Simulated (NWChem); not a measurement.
# C₃H₇N; SMILES C(C=C)N

```xyz
11

C      0.0311     1.8481    -0.2441
C      0.2782     0.6886     0.3664
C     -0.5341    -0.5650     0.1868
N      0.3422    -1.6887    -0.1742
H     -0.8027     1.9638    -0.9344
H      0.6448     2.7289    -0.0744
H      1.1276     0.5936     1.0426
H     -1.0101    -0.8254     1.1433
H     -1.3522    -0.3701    -0.5300
H      0.7271    -1.5317    -1.1045
H     -0.2008    -2.5488    -0.2263
```
Atoms are numbered in this order, from 1.

All runs: NWChem. Pople sets run with spherical d functions. Coordinates come from a B3LYP/6-31G* (spherical d) optimisation. Vzz is the largest principal value of the second derivative of the potential at the nucleus (NWChem prints the opposite sign); η is the asymmetry. Non-relativistic.

| level | Vzz N4 (a.u.) | η N4 |
|---|---|---|
| Hartree-Fock/6-31G* | -1.069 | 0.12 |
| Hartree-Fock/cc-pVTZ | -1.114 | 0.14 |
| B3LYP/cc-pVTZ | [?] | 0.18 |
| B3LYP/def2-TZVP | -1.058 | 0.17 |

Q: Complete the blanks.

A: 
- B3LYP/cc-pVTZ, Vzz N4 (a.u.): -1.083
